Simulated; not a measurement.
# Cl2H3NOSi: molecular dynamics, part 2 of 2

The plan is to follow the molecule's vibrations and see whether its bonds hold. The start is relaxed first. Runs: 40 steps of 3 fs under a Langevin thermostat at 700 K. SMILES of the start: N[Si](O)(Cl)Cl.

RKS PBE-D4/def2-SVP. The steps go on from the part before.

### 3 Dynamics

40 steps of 3 fs under a Langevin thermostat at 700 K, from the relaxed start.

Input file input.yaml:

```yaml
crystal:
  periodic: [false, false, false]
  atoms:
    - { symbol: Si, position_ang: [-0.09047, -0.013604, 0.112481] }
    - { symbol: "N", position_ang: [0.02637, -0.100055, 1.82645] }
    - { symbol: H, position_ang: [-0.820024, 0.055822, 2.381267] }
    - { symbol: H, position_ang: [0.840348, 0.327929, 2.274861] }
    - { symbol: Cl, position_ang: [1.858273, -0.135363, -0.582297] }
    - { symbol: Cl, position_ang: [-0.937057, 1.714102, -0.648935] }
    - { symbol: O, position_ang: [-1.063401, -1.21958, -0.484989] }
    - { symbol: H, position_ang: [-0.845838, -2.098551, -0.123937] }
basis:
  gaussian: { orbitals: def2-SVP }
hamiltonian:
  xc: pbe
  dispersion: d4
md:
  timestep: 3.0
  n_steps: 40
  ensemble: nvt_langevin
  temperature: 700.0
  initial_velocities: maxwell_boltzmann
  seed: 890253
  friction: 0.02
```

Started as:

```
dft run input.yaml --threads 2 --pin off --max-ram 3072MiB --backend cpu --events-out ev --progress --plain --runs-dir out
```

Output:

```text
Warning: RAYON_NUM_THREADS=2 ignored (pool sized by the plan → 2); use --threads N
Engine: dft, aarch64-unknown-linux-gnu
Functional definition: PBE
  parameter kappa = 0.804
  parameter beta = 0.06672455060314922
  exchange = pbe_x(kappa = kappa, mu = beta*pi^2/3)
  correlation = pbe_c(beta = beta)
1075 factors; their error is unknown
mean field evaluation 1: about -36471.1110 eV, gradient 7.8e1 eV
mean field evaluation 2: about -36427.9073 eV, gradient 1.5e2 eV
mean field evaluation 4: about -36482.2483 eV, gradient 9.9e0 eV
mean field evaluation 8: about -36482.4470 eV, gradient 2.9e-2 eV
mean field evaluation 16: about -36482.3783 eV, gradient 4.1e-5 eV
mean field -36482.37825434 eV, -1340.7026722029 hartree, gradient 4.1e-5 eV, S^2 0.000000; 0 other end points of the search recorded, 0 dependent functions left out
the calculation of the forces begins
reference -36482.37828390 eV, -1340.7026732890 hartree; 33, 33 occupied and 64, 64 virtual orbitals, 1075 factors
md step     0: t =     0.00 fs  T =   612.5 K  F+E_penalty+E_count = -36482.62276538 eV  E_kin = 0.633374 eV  (27 SCF iters)
these checks for a lower state are left out or cut short: starts, cluster_reference, orbital_swaps, neighbouring_geometries, increment
1075 factors; their error is unknown
mean field -36482.11171539 eV, -1340.6928770772 hartree, gradient 1.2e-5 eV, S^2 0.000000; 0 other end points of the search recorded, 0 dependent functions left out
the calculation of the forces begins
reference -36482.11174521 eV, -1340.6928781731 hartree; 33, 33 occupied and 64, 64 virtual orbitals, 1075 factors
md step     1: t =     3.00 fs  T =   725.5 K  F+E_penalty+E_count = -36482.35547342 eV  E_kin = 0.750213 eV  (27 SCF iters, 7 dispersion substeps)
these checks for a lower state are left out or cut short: starts, cluster_reference, orbital_swaps, neighbouring_geometries, increment
1075 factors; their error is unknown
mean field evaluation 32: about -36481.1489 eV, gradient 2.5e-5 eV
mean field -36481.14888838 eV, -1340.6574938372 hartree, gradient 2.5e-5 eV, S^2 0.000000; 0 other end points of the search recorded, 0 dependent functions left out
the calculation of the forces begins
reference -36481.14891804 eV, -1340.6574949271 hartree; 33, 33 occupied and 64, 64 virtual orbitals, 1075 factors
md step     2: t =     6.00 fs  T =   489.2 K  F+E_penalty+E_count = -36481.39243249 eV  E_kin = 0.505877 eV  (33 SCF iters, 7 dispersion substeps)
these checks for a lower state are left out or cut short: starts, cluster_reference, orbital_swaps, neighbouring_geometries, increment
1075 factors; their error is unknown
mean field -36480.91863205 eV, -1340.6490320731 hartree, gradient 6.5e-6 eV, S^2 0.000000; 0 other end points of the search recorded, 0 dependent functions left out
the calculation of the forces begins
reference -36480.91866451 eV, -1340.6490332660 hartree; 33, 33 occupied and 64, 64 virtual orbitals, 1075 factors
md step     3: t =     9.00 fs  T =   758.6 K  F+E_penalty+E_count = -36481.15866287 eV  E_kin = 0.784409 eV  (36 SCF iters, 7 dispersion substeps)
these checks for a lower state are left out or cut short: starts, cluster_reference, orbital_swaps, neighbouring_geometries, increment
1075 factors; their error is unknown
mean field -36477.15146587 eV, -1340.5105912694 hartree, gradient 1.8e-5 eV, S^2 0.000000; 0 other end points of the search recorded, 0 dependent functions left out
the calculation of the forces begins
reference -36477.15149577 eV, -1340.5105923682 hartree; 33, 33 occupied and 64, 64 virtual orbitals, 1075 factors
md step     4: t =    12.00 fs  T = 13119.1 K  F+E_penalty+E_count = -36477.39603166 eV  E_kin = 13.566198 eV  (33 SCF iters, 7 dispersion substeps)
these checks for a lower state are left out or cut short: starts, cluster_reference, orbital_swaps, neighbouring_geometries, increment
1075 factors; their error is unknown
mean field -36468.19402470 eV, -1340.1814113779 hartree, gradient 2.0e-5 eV, S^2 0.000000; 0 other end points of the search recorded, 0 dependent functions left out
the calculation of the forces begins
reference -36468.19406504 eV, -1340.1814128603 hartree; 33, 33 occupied and 64, 64 virtual orbitals, 1075 factors
md step     5: t =    15.00 fs  T = 82557.5 K  F+E_penalty+E_count = -36468.43292397 eV  E_kin = 85.371049 eV  (61 SCF iters, 29 dispersion substeps)
these checks for a lower state are left out or cut short: starts, cluster_reference, orbital_swaps, neighbouring_geometries, increment
1075 factors; their error is unknown
mean field evaluation 64: about -36465.1450 eV, gradient 6.0e0 eV
mean field -36465.91441187 eV, -1340.0976371517 hartree, gradient 2.0e-5 eV, S^2 0.000000; 0 other end points of the search recorded, 0 dependent functions left out
the calculation of the forces begins
reference -36465.91447566 eV, -1340.0976394960 hartree; 33, 33 occupied and 64, 64 virtual orbitals, 1075 factors
md step     6: t =    18.00 fs  T = 150247.5 K  F+E_penalty+E_count = -36466.12914349 eV  E_kin = 155.367973 eV  (88 SCF iters, 49 dispersion substeps)
these checks for a lower state are left out or cut short: starts, cluster_reference, orbital_swaps, neighbouring_geometries, increment
1075 factors; their error is unknown
mean field -36460.88397977 eV, -1339.9127721818 hartree, gradient 7.5e-6 eV, S^2 0.000000; 0 other end points of the search recorded, 0 dependent functions left out
the calculation of the forces begins
reference -36460.88404714 eV, -1339.9127746574 hartree; 33, 33 occupied and 64, 64 virtual orbitals, 1075 factors
[...]
md step     7: t =    21.00 fs  T = 140219.2 K  F+E_penalty+E_count = -36461.09091620 eV  E_kin = 144.997899 eV  (73 SCF iters, 65 dispersion substeps)
md step     8: t =    24.00 fs  T = 153257.9 K  F+E_penalty+E_count = -36463.47253111 eV  E_kin = 158.480927 eV  (1094 SCF iters, 65 dispersion substeps)
md step     9: t =    27.00 fs  T = 136535.0 K  F+E_penalty+E_count = -36463.39239802 eV  E_kin = 141.188083 eV  (476 SCF iters, 63 dispersion substeps)
md step    10: t =    30.00 fs  T = 121139.2 K  F+E_penalty+E_count = -36462.52161576 eV  E_kin = 125.267633 eV  (159 SCF iters, 63 dispersion substeps)
md step    11: t =    33.00 fs  T = 106558.9 K  F+E_penalty+E_count = -36462.62692540 eV  E_kin = 110.190388 eV  (123 SCF iters, 63 dispersion substeps)
md step    12: t =    36.00 fs  T = 92625.3 K  F+E_penalty+E_count = -36462.47786110 eV  E_kin = 95.781973 eV  (147 SCF iters, 63 dispersion substeps)
md step    13: t =    39.00 fs  T = 82046.8 K  F+E_penalty+E_count = -36461.93109011 eV  E_kin = 84.843000 eV  (116 SCF iters, 63 dispersion substeps)
md step    14: t =    42.00 fs  T = 72241.7 K  F+E_penalty+E_count = -36461.38205108 eV  E_kin = 74.703702 eV  (111 SCF iters, 63 dispersion substeps)
md step    15: t =    45.00 fs  T = 64681.8 K  F+E_penalty+E_count = -36461.14558504 eV  E_kin = 66.886163 eV  (136 SCF iters, 63 dispersion substeps)
md step    16: t =    48.00 fs  T = 58031.0 K  F+E_penalty+E_count = -36461.42521984 eV  E_kin = 60.008723 eV  (116 SCF iters, 63 dispersion substeps)
md step    17: t =    51.00 fs  T = 52601.6 K  F+E_penalty+E_count = -36461.78680659 eV  E_kin = 54.394229 eV  (149 SCF iters, 63 dispersion substeps)
md step    18: t =    54.00 fs  T = 47443.6 K  F+E_penalty+E_count = -36461.91409542 eV  E_kin = 49.060505 eV  (111 SCF iters, 63 dispersion substeps)
md step    19: t =    57.00 fs  T = 41452.7 K  F+E_penalty+E_count = -36461.63586217 eV  E_kin = 42.865417 eV  (103 SCF iters, 63 dispersion substeps)
md step    20: t =    60.00 fs  T = 36482.7 K  F+E_penalty+E_count = -36461.60112660 eV  E_kin = 37.726066 eV  (145 SCF iters, 63 dispersion substeps)
md step    21: t =    63.00 fs  T = 33470.3 K  F+E_penalty+E_count = -36462.05514115 eV  E_kin = 34.611002 eV  (102 SCF iters, 63 dispersion substeps)
md step    22: t =    66.00 fs  T = 30146.6 K  F+E_penalty+E_count = -36462.00993968 eV  E_kin = 31.173950 eV  (216 SCF iters, 63 dispersion substeps)
md step    23: t =    69.00 fs  T = 26875.6 K  F+E_penalty+E_count = -36461.60010985 eV  E_kin = 27.791511 eV  (191 SCF iters, 63 dispersion substeps)
md step    24: t =    72.00 fs  T = 23503.2 K  F+E_penalty+E_count = -36461.33447163 eV  E_kin = 24.304238 eV  (109 SCF iters, 63 dispersion substeps)
md step    25: t =    75.00 fs  T = 21989.8 K  F+E_penalty+E_count = -36461.35191008 eV  E_kin = 22.739232 eV  (100 SCF iters, 63 dispersion substeps)
md step    26: t =    78.00 fs  T = 19228.9 K  F+E_penalty+E_count = -36461.55683403 eV  E_kin = 19.884247 eV  (106 SCF iters, 63 dispersion substeps)
md step    27: t =    81.00 fs  T = 17595.9 K  F+E_penalty+E_count = -36461.81198451 eV  E_kin = 18.195567 eV  (116 SCF iters, 63 dispersion substeps)
md step    28: t =    84.00 fs  T = 16075.2 K  F+E_penalty+E_count = -36461.86873068 eV  E_kin = 16.623090 eV  (109 SCF iters, 63 dispersion substeps)
md step    29: t =    87.00 fs  T = 13513.9 K  F+E_penalty+E_count = -36461.59053960 eV  E_kin = 13.974419 eV  (107 SCF iters, 63 dispersion substeps)
md step    30: t =    90.00 fs  T = 12739.6 K  F+E_penalty+E_count = -36461.34152908 eV  E_kin = 13.173810 eV  (149 SCF iters, 63 dispersion substeps)
md step    31: t =    93.00 fs  T = 11845.3 K  F+E_penalty+E_count = -36461.50544004 eV  E_kin = 12.248947 eV  (106 SCF iters, 63 dispersion substeps)
md step    32: t =    96.00 fs  T = 10539.0 K  F+E_penalty+E_count = -36461.74851196 eV  E_kin = 10.898121 eV  (112 SCF iters, 63 dispersion substeps)
md step    33: t =    99.00 fs  T = 10177.6 K  F+E_penalty+E_count = -36461.74755700 eV  E_kin = 10.524437 eV  (123 SCF iters, 47 dispersion substeps)
md step    34: t =   102.00 fs  T =  8712.5 K  F+E_penalty+E_count = -36461.58790126 eV  E_kin = 9.009452 eV  (121 SCF iters, 47 dispersion substeps)
[...]
these checks for a lower state are left out or cut short: starts, cluster_reference, orbital_swaps, neighbouring_geometries, increment
1075 factors; their error is unknown
mean field evaluation 928: about -36461.3185 eV, gradient 2.2e-6 eV
mean field -36461.31853088 eV, -1339.9287416406 hartree, gradient 2.2e-6 eV, S^2 0.000000; 0 other end points of the search recorded, 0 dependent functions left out
the calculation of the forces begins
reference -36461.31862081 eV, -1339.9287449455 hartree; 33, 33 occupied and 64, 64 virtual orbitals, 1075 factors
md step    35: t =   105.00 fs  T =  7718.4 K  F+E_penalty+E_count = -36461.46011421 eV  E_kin = 7.981436 eV  (111 SCF iters, 47 dispersion substeps)
these checks for a lower state are left out or cut short: starts, cluster_reference, orbital_swaps, neighbouring_geometries, increment
1075 factors; their error is unknown
mean field -36461.29640458 eV, -1339.9279285139 hartree, gradient 2.8e-6 eV, S^2 0.000000; 0 other end points of the search recorded, 0 dependent functions left out
the calculation of the forces begins
reference -36461.29649456 eV, -1339.9279318205 hartree; 33, 33 occupied and 64, 64 virtual orbitals, 1075 factors
md step    36: t =   108.00 fs  T =  6923.1 K  F+E_penalty+E_count = -36461.43771275 eV  E_kin = 7.159065 eV  (153 SCF iters, 47 dispersion substeps)
these checks for a lower state are left out or cut short: starts, cluster_reference, orbital_swaps, neighbouring_geometries, increment
1075 factors; their error is unknown
mean field evaluation 960: about -36461.3842 eV, gradient 2.2e-1 eV
mean field -36461.38475355 eV, -1339.9311752788 hartree, gradient 2.0e-6 eV, S^2 0.000000; 0 other end points of the search recorded, 0 dependent functions left out
the calculation of the forces begins
reference -36461.38484362 eV, -1339.9311785887 hartree; 33, 33 occupied and 64, 64 virtual orbitals, 1075 factors
md step    37: t =   111.00 fs  T =  5797.2 K  F+E_penalty+E_count = -36461.52596983 eV  E_kin = 5.994789 eV  (115 SCF iters, 47 dispersion substeps)
these checks for a lower state are left out or cut short: starts, cluster_reference, orbital_swaps, neighbouring_geometries, increment
1075 factors; their error is unknown
mean field -36461.48496541 eV, -1339.9348579966 hartree, gradient 1.0e-11 eV, S^2 0.000000; 0 other end points of the search recorded, 0 dependent functions left out
the calculation of the forces begins
reference -36461.48505567 eV, -1339.9348613135 hartree; 33, 33 occupied and 64, 64 virtual orbitals, 1075 factors
md step    38: t =   114.00 fs  T =  5807.9 K  F+E_penalty+E_count = -36461.62612169 eV  E_kin = 6.005846 eV  (163 SCF iters, 47 dispersion substeps)
these checks for a lower state are left out or cut short: starts, cluster_reference, orbital_swaps, neighbouring_geometries, increment
1075 factors; their error is unknown
mean field evaluation 992: about -36461.4791 eV, gradient 3.3e-1 eV
mean field -36461.47943840 eV, -1339.9346548827 hartree, gradient 1.7e-6 eV, S^2 0.000000; 0 other end points of the search recorded, 0 dependent functions left out
the calculation of the forces begins
reference -36461.47952898 eV, -1339.9346582116 hartree; 33, 33 occupied and 64, 64 virtual orbitals, 1075 factors
md step    39: t =   117.00 fs  T =  5329.1 K  F+E_penalty+E_count = -36461.62036117 eV  E_kin = 5.510755 eV  (111 SCF iters, 47 dispersion substeps)
these checks for a lower state are left out or cut short: starts, cluster_reference, orbital_swaps, neighbouring_geometries, increment
1075 factors; their error is unknown
mean field -36461.38356277 eV, -1339.9311315182 hartree, gradient 4.4e-11 eV, S^2 0.000000; 0 other end points of the search recorded, 0 dependent functions left out
the calculation of the forces begins
reference -36461.38365366 eV, -1339.9311348585 hartree; 33, 33 occupied and 64, 64 virtual orbitals, 1075 factors
1075 factors; their error is unknown
mean field evaluation 1024: about -36461.3836 eV, gradient 2.3e-2 eV
mean field evaluation 1056: about -36461.0275 eV, gradient 6.8e0 eV
mean field evaluation 1088: about -36461.3831 eV, gradient 2.4e-1 eV
mean field evaluation 1120: about -36461.3836 eV, gradient 1.4e-4 eV
mean field evaluation 1152: about -36461.3637 eV, gradient 1.4e0 eV
mean field evaluation 1184: about -36461.3834 eV, gradient 1.0e-1 eV
mean field -36461.38356277 eV, -1339.9311315182 hartree, gradient 6.6e-11 eV, S^2 0.000000; 8 other end points of the search recorded, 0 dependent functions left out
the calculation of the forces begins
reference -36461.38365366 eV, -1339.9311348585 hartree; 33, 33 occupied and 64, 64 virtual orbitals, 1075 factors
md step    40: t =   120.00 fs  T =  4696.0 K  F+E_penalty+E_count = -36461.52401408 eV  E_kin = 4.856031 eV  (924 SCF iters, 47 dispersion substeps)
Total energy: -36461.52410497 eV, -1339.9362963490 hartree
Atom 0 at    -0.886245     0.460222    -1.900260 Å, force     3.583507     1.029781     0.779563 eV/Å
Atom 1 at     3.136755     0.078331     0.564310 Å, force    -0.841571     0.061777    -0.620076 eV/Å
Atom 2 at   -38.389349   -21.621946    26.612072 Å, force    -0.000001     0.000001    -0.000002 eV/Å
Atom 3 at    26.197016    29.256533    54.353193 Å, force    -0.000002     0.000000    -0.000002 eV/Å
Atom 4 at     2.225304    -0.018355    -0.780054 Å, force     0.517228    -0.111815     0.239563 eV/Å
Atom 5 at    -1.231311     2.144177    -0.895090 Å, force    -0.147161     1.786357     0.922202 eV/Å
Atom 6 at    -2.047785    -0.398134    -2.256945 Å, force    -3.112001    -2.766106    -1.321242 eV/Å
Atom 7 at    10.035776   -25.131099    25.602249 Å, force     0.000002     0.000005    -0.000007 eV/Å
Dipole moment:     0.457677     0.522213    -1.921908 e Å
```

Run time: 4 min. Hardware: 2 threads of Arm Neoverse V1, shared host; peak memory 0.18 GiB.

### 4 The trajectory

The trajectory, every 2 steps (energies from step 0):

| time (fs) | T (K) | potential energy change (meV/atom) |
| --- | --- | --- |
| 0.0 | 612 | 0.0 |
| 6.0 | 489 | 153.8 |
| 12.0 | 13119 | 653.3 |
| 18.0 | 150248 | 2061.7 |
| 24.0 | 153258 | 2393.8 |
| 30.0 | 121139 | 2512.6 |
| 36.0 | 92625 | 2518.1 |
| 42.0 | 72242 | 2655.1 |
| 48.0 | 58031 | 2649.7 |
| 54.0 | 47444 | 2588.6 |
| 60.0 | 36483 | 2627.7 |
| 66.0 | 30147 | 2576.6 |
| 72.0 | 23503 | 2661.0 |
| 78.0 | 19229 | 2633.2 |
| 84.0 | 16075 | 2594.3 |
| 90.0 | 12740 | 2660.2 |
| 96.0 | 10539 | 2609.3 |
| 102.0 | 8713 | 2629.4 |
| 108.0 | 6923 | 2648.1 |
| 114.0 | 5808 | 2624.6 |
| 120.0 | 4696 | 2637.3 |

time (fs), T (K) and a bar:
```
      0.0        612 
      6.0        489 
      9.0        759 
     15.0      82557 ##################
     21.0     140219 ##############################
     27.0     136535 #############################
     30.0     121139 ##########################
     36.0      92625 ####################
     42.0      72242 ###############
     48.0      58031 ############
     51.0      52602 ###########
     57.0      41453 #########
     63.0      33470 #######
     69.0      26876 ######
     72.0      23503 #####
     78.0      19229 ####
     84.0      16075 ###
     90.0      12740 ###
     93.0      11845 ##
     99.0      10178 ##
    105.0       7718 ##
    111.0       5797 #
    114.0       5808 #
    120.0       4696 #
```

Bonds that form or break, judged by distance (formed within 1.15 times the sum of covalent radii and held on average over 12 fs, broken when stretched by half; pairs already stretched at the start don't count as bonds):

| time (fs) | bond | event |
| --- | --- | --- |
| 15.0 | N2–H3 | breaks |
| 18.0 | N2–H4 | breaks |
| 24.0 | O7–H8 | breaks |
| 36.0 | N2–Cl5 | forms |
| 42.0 | Si1–N2 | breaks |
| 108.0 | Si1–Cl5 | breaks |

### 5 What came out

What follows sums up all 2 parts.

| quantity | value |
| --- | --- |
| relaxation of the start | 10 moves, 0.497 eV lower |
| length | 40 steps of 3 fs |
| temperature, first and last step | 612 and 4696 K |
| temperature, second half | mean 15675 K, from 4696 to 36483 K |
| potential energy, second half | +2626 meV/atom from the start |
| bonds formed or broken | 6 |

What this shows: The temperature runs away to 153258 K: the integration has become unstable, and nothing after that is physical. A run of 120 fs with 8 atoms shows the motion but fixes no equilibrium value. The nuclei move classically, without zero-point motion, which matters most for hydrogen.
